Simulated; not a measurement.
# CuI (rocksalt type): optical response by level, part 2 of 2

How does CuI (rocksalt type) absorb light if electrons and holes don't interact? The runs, in order: optics with PBE on 8×8×8; optics with r2SCAN on 8×8×8; optics with LDA on 8×8×8.

Plane waves, PAW; no local fields, no excitons; no spin polarisation; no spin-orbit coupling unless a run is so named. The steps go on from the part before.

### Step 4. Optics, LDA

input.yaml

```yaml
crystal:
  lattice:
    - [0.0, 2.8561104037, 2.8561104037]
    - [2.8561104037, 0.0, 2.8561104037]
    - [2.8561104037, 2.8561104037, 0.0]
  atoms:
    - { symbol: Cu, position: [0.0, 0.0, 0.0] }
    - { symbol: I, position: [0.5, 0.5, 0.5] }
kpoints:
  mp_grid: { grid: [8, 8, 8] }
hamiltonian:
  xc: lda
scf:
  occupations: { method: fermi_dirac, width: 0.02 }
output:
  optics: { e_range: [0, 12], de: 0.05, sigma: 0.1, bands: auto }
```

Started as:

```console
$ dft run input.yaml --threads 4 --pin off --max-ram 3686MiB --backend cpu --events-out ev --progress --plain --runs-dir out
```

Standard output:

```text
Warning: RAYON_NUM_THREADS=4 ignored (pool sized by the plan → 4); use --threads N
Engine: dft, aarch64-unknown-linux-gnu
Pseudopotentials: kind: paw
Pseudopotential: Cu, paw, valence charge 19, recommended cutoff 420 eV (normal), Cu.paw
Pseudopotential: I, paw, valence charge 17, recommended cutoff 420 eV (normal), I.paw
Functional definition: SPW92
  exchange = slater_x
  correlation = pw_c
Crystal: 2 atoms, lattice volume = 46.597 Å³
Basis set: ecut = 420 eV, 941 PW (Γ)
Bands: 22, of which v1, the nominal top of the filled ones, is band 18 counted from 1 (17 counted from 0)
Symmetry: 48 space group operations
Space group: Fm-3m (ITA 225), of the structure as read, at distance tolerance 3.6e-5 Å
k-points: 29 of 512
Non-local potential: Cu, projectors of the file, l = 0: 3, l = 1: 2, l = 2: 3, l = 3: 1
Non-local potential: I, projectors of the file, l = 0: 2, l = 1: 2, l = 2: 2, l = 3: 2
PAW form: soft (Blöchl's): semilocal exchange-correlation on the pseudo side does not see the compensation charge
PAW frozen core: Cu, regenerated for the run's functional, and the local potential with it (the file was generated under x = pbe(κ = 0.804, μ = 0.2195149727645171), c = pbe(β = 0.06672455060314922))
PAW frozen core: I, regenerated for the run's functional, and the local potential with it (the file was generated under x = pbe(κ = 0.804, μ = 0.2195149727645171), c = pbe(β = 0.06672455060314922))
PAW one-centre angular grid: Cu, 590 points (default); XC on 64 Gauss nodes
PAW one-centre angular grid: I, 590 points (default); XC on 64 Gauss nodes
Initial density: superposition of atomic densities (neutral atoms: chi_scale 0, normalization atom), corrected by the library's trained network
Initial wavefunctions: pseudopotential atomic-orbital guess
Functional: x = slater, c = lda
SCF iter   1: F=—  HF=-13911.318404 eV  |F-HF|=—  |Δ(HF+E_count)|=         —  Δρ=1.35e-2  dr2=3.79e-2  ethr=1.77e-3  ⟨swp⟩=6.0  Hψ=3023  notcnv=0
preconditioner: auto → none  [insulator: Δε(μ)=0.045 eV  Ē_g=8.861 eV  σ=0.020 eV  W_gap=0.51  n_scr=14 (ndim 8)  ℏωp=23.1 eV  f_vac=0.023  D(μ)=0.84/eV (n_scr^D=0)  ε∞_Penn≈7.8]
SCF iter   2: F=—  HF=-13911.326693 eV  |F-HF|=—  |Δ(HF+E_count)|=   8.29e-3  Δρ=1.49e-2  dr2=6.86e-2  ethr=1.05e-4  ⟨swp⟩=2.4  Hψ=1521  notcnv=0
SCF iter   3: F=—  HF=-13911.308831 eV  |F-HF|=—  |Δ(HF+E_count)|=   1.79e-2  Δρ=3.24e-3  dr2=2.17e-3  ethr=1.05e-4  ⟨swp⟩=2.6  Hψ=1272  notcnv=0
SCF iter   4: F=—  HF=-13911.308530 eV  |F-HF|=—  |Δ(HF+E_count)|=   3.01e-4  Δρ=8.69e-4  dr2=1.24e-4  ethr=6.03e-6  ⟨swp⟩=2.0  Hψ=1097  notcnv=0
SCF iter   5: F=—  HF=-13911.308531 eV  |F-HF|=—  |Δ(HF+E_count)|=   9.74e-7  Δρ=1.95e-4  dr2=1.10e-5  ethr=3.44e-7  ⟨swp⟩=1.0  Hψ=638  notcnv=0
SCF iter   6: F=—  HF=-13911.308527 eV  |F-HF|=—  |Δ(HF+E_count)|=   3.74e-6  Δρ=3.31e-5  dr2=2.76e-7  ethr=3.04e-8  ⟨swp⟩=2.0  Hψ=819  notcnv=0
SCF iter   7: F=—  HF=-13911.308529 eV  |F-HF|=—  |Δ(HF+E_count)|=   2.35e-6  Δρ=8.57e-6  dr2=1.95e-8  ethr=7.66e-10  ⟨swp⟩=2.0  Hψ=804  notcnv=0
SCF iter   8: F=—  HF=-13911.308529 eV  |F-HF|=—  |Δ(HF+E_count)|=   4.71e-9  Δρ=4.84e-7  dr2=5.85e-11  ethr=5.42e-11  ⟨swp⟩=2.0  Hψ=822  notcnv=0
SCF iter   9: F=-13911.308529 eV  HF=-13911.308529 eV  |F-HF|=7.28e-12  |Δ(HF+E_count)|=  1.82e-11  Δρ=8.71e-8  dr2=2.48e-12  ethr=1.00e-12  ⟨swp⟩=4.5  Hψ=2181  notcnv=0
SCF 1 converged in 9 iterations: F = -13911.308529 eV  dr2 = 2.48e-12
NSCF: frozen V_eff on 29 k-points
Optics k sum: 0 of 29 k-points
[...]
WARN: output.optics: on 3 of the rows wanted, those up to 42.456 eV, the energy-loss function is not bounded in the bands left out, and is left empty along some axis. In full: what the bands over the 77 summed would add to eps1, eps2 and the energy-loss function is held between a lower and an upper bound (5 Lanczos steps). eps1, eps2 and their loss function (loss_summed_bands) are given on every row as the summed bands alone make them. Along an axis, on a row where the two bounds hold the loss function to about 1 % of the greater of itself and 0.5 % of |1/eps|, its cell (loss_completed) is given, with the completed eps1 and eps2 that it is formed of (a cell that is left empty reads nan in the table and null in the record). The two bounds hold it so along every axis on 237 of the 240 rows up to 12.000 eV; on the other 3, the lowest at 0.700 eV, those cells are left empty along some axis; the steps ended with no row wanted left that a further step could bound, as where the summed bands' own error is too great, or, of a sum inside the cells of its k-points, where these part, or are assumed to part, too far in what the bands left out add (a denser output.optics.nscf_kmesh narrows that). The run works to bound the rows up to 42.456 eV and no higher ones: a peak of the loss function over that energy may be left empty with no warning. To have the run work for it, set output.optics.bands.spectra_wanted_up_to to a higher energy. perfect_screening_sum, loss_f_sum_n_eff and, beside carriers, perfect_screening_limit are those of loss_summed_bands: over the bounded function the two sums would run over rows that are not all bounded, and lack what the bands left out lay past the top of the energy grid. Bounded is said of the bands left out alone, which are those that the basis at basis.ecutwfc holds: it says nothing of that cutoff, of the k-point mesh, of what the sum inside its cells errs by (eps2_relative_error), of the factors of all_electron_strengths, nor of how far the SCF is converged. The bands left out are taken at the k-points, and what their mean over the points' cells stands off that by is in neither bound: the run's estimate of it, which the test of a row counts in, is 0.00 % of |eps| at the most among the values given; where the mean stood off by over 0.5 % the points' spread read 0.1 to 3 times that
SCF converged after 9 iterations
Free energy (F): -13911.308529 eV
Harris-Foulkes:  -13911.308529 eV  (|F-HF|=7.28e-12)
Internal energy: -13911.307782 eV  (E = F + TS)
E sigma→0 (E₀):  -13911.308156 eV
Entropy (-TS):   -0.000748 eV (-0.374 meV/atom)
Fermi energy:    10.381212 eV
--- Per-component energies (eV) ---
  E_band       = -782.058764
  E_kinetic    = 491.228012
  E_local      = -6747.702035  (includes V_loc(G=0)·N_el)
  E_nonlocal   = 324.331505
  E_hartree    = 3144.520384
  E_xc         = -214.041530
  E_vxc        = -241.132441  (∫ρ·V_xc dr)
  E_paw        = -6267.310547  (= ΣΔE_a)
  E_vpaw       = -897.825001  (= ΣTr[D̂ρ^β])
  E_aug_tail   = 0.000280  (compensation charges beyond the density's cutoff)
  E_ewald      = -4643.564726
  E_core_change = 1.230875  (= ΣΔE_core)
  E_smearing   = -0.000748  (= −TS)
  E_closure    = 0.000000  (closes the sum)
  Σ components = -13911.308529   (vs F -13911.308529, Δ=0.00e0)
--- Band table (eV; the first three rows and the last of 29) ---
  k-point 0: bands = ["-100.3145", "-58.1725", "-58.1725", "-58.1725", "-35.1735", "-35.1735", "-35.1727", "-35.1727", "-35.1727", "-3.9807", "8.3356", "8.3356", "8.3525", "8.3525", "8.3525", "8.6084", "8.6084", "8.6084", "11.0975", "17.8403", "17.8403", "17.8403"]
  k-point 1: bands = ["-100.3144", "-58.1725", "-58.1724", "-58.1724", "-35.1734", "-35.1734", "-35.1726", "-35.1725", "-35.1725", "-3.8640", "7.3274", "7.8164", "7.8164", "8.3818", "8.3818", "8.5266", "9.1544", "9.1544", "12.1317", "16.7970", "17.4403", "17.4403"]
  k-point 2: bands = ["-100.3144", "-58.1725", "-58.1724", "-58.1724", "-35.1734", "-35.1734", "-35.1724", "-35.1721", "-35.1721", "-3.5541", "5.6785", "7.2950", "7.2950", "8.4598", "8.4598", "8.5678", "9.7491", "9.7491", "13.2120", "16.0263", "16.1307", "16.1307"]
  k-point 28: bands = ["-100.3144", "-58.1725", "-58.1725", "-58.1725", "-35.1736", "-35.1729", "-35.1720", "-35.1720", "-35.1709", "-2.7568", "5.6470", "5.6470", "5.8763", "8.6140", "8.6140", "8.6542", "8.6583", "8.7146", "12.9259", "15.6108", "17.1953", "17.1953"]
```

It took 2 min on 4 threads of Arm Neoverse N1, shared host; peak memory 0.73 GiB.

optics.tsv begins:

```
# eps2_relative_error = 0.0004
# drude_weight_relative_error = 0.0192
# drude_damping_ev = 0e0
# drude_plasma_energy_squared_ev2(xx yy zz xy xz yz) = 5.824403 5.824403 5.824403 -0.000000 -0.000000 0.000000
# drude_plasma_energy_ev(xx yy zz) = 2.413380 2.413380 2.413380
# f_sum_n_eff(xx yy zz) = 26.083042 26.083042 26.083042 of n_electrons = 36.000000
# n_bands = 77
# n_bands_set_by = photon_energy
# valid_up_to_ev = 52.328021
```

The dielectric function from optics.tsv (isotropic), one row in 15 (narrow peaks fall between the rows):

```
E (eV)  ε₂ xx     ε₁ xx
  0.05  15.61  -2300.70
  0.80   0.01      2.30
  1.55   0.95     12.37
  2.30   6.48     16.13
  3.05  17.13     13.07
  3.80  12.14     -2.99
  4.55   7.33     -0.31
  5.30   6.15      0.30
  6.05   5.72      1.05
  6.80   5.70     -1.87
  7.55   4.33     -0.20
  8.30   5.35     -0.26
  9.05   4.57     -2.17
  9.80   2.53     -2.13
 10.55   2.02     -1.60
 11.30   1.55     -1.32
```

Tallest peaks of ε₂: 18.6 at 0.10 eV, 23.6 at 3.40 eV, 7.6 at 6.40 eV. The bands are partly filled, so the low end hangs on the mesh and the damping.

### Step 5. The levels side by side

```
 level   mesh  tallest peak of ε₂     time
   PBE  8×8×8     22.1 at 3.45 eV  2.1 min
r2SCAN  8×8×8     17.8 at 3.85 eV  2.3 min
   LDA  8×8×8     23.6 at 3.40 eV    2 min
```

### Step 6. Results

The summary covers parts 1 to 2.

| quantity | value |
| --- | --- |
| tallest peak of ε₂, PBE | 22.1 at 3.45 eV |
| tallest peak of ε₂, r2SCAN | 17.8 at 3.85 eV |
| tallest peak of ε₂, LDA | 23.6 at 3.40 eV |

In words: The bands overlap (by 0.1 to 0.6 eV on the mesh), so no ε∞ is quoted there; free carriers add a Drude term, which without damping shows in ε₁ alone. For such bands the peaks and the Drude weight on a 8×8×8 mesh aren't converged.
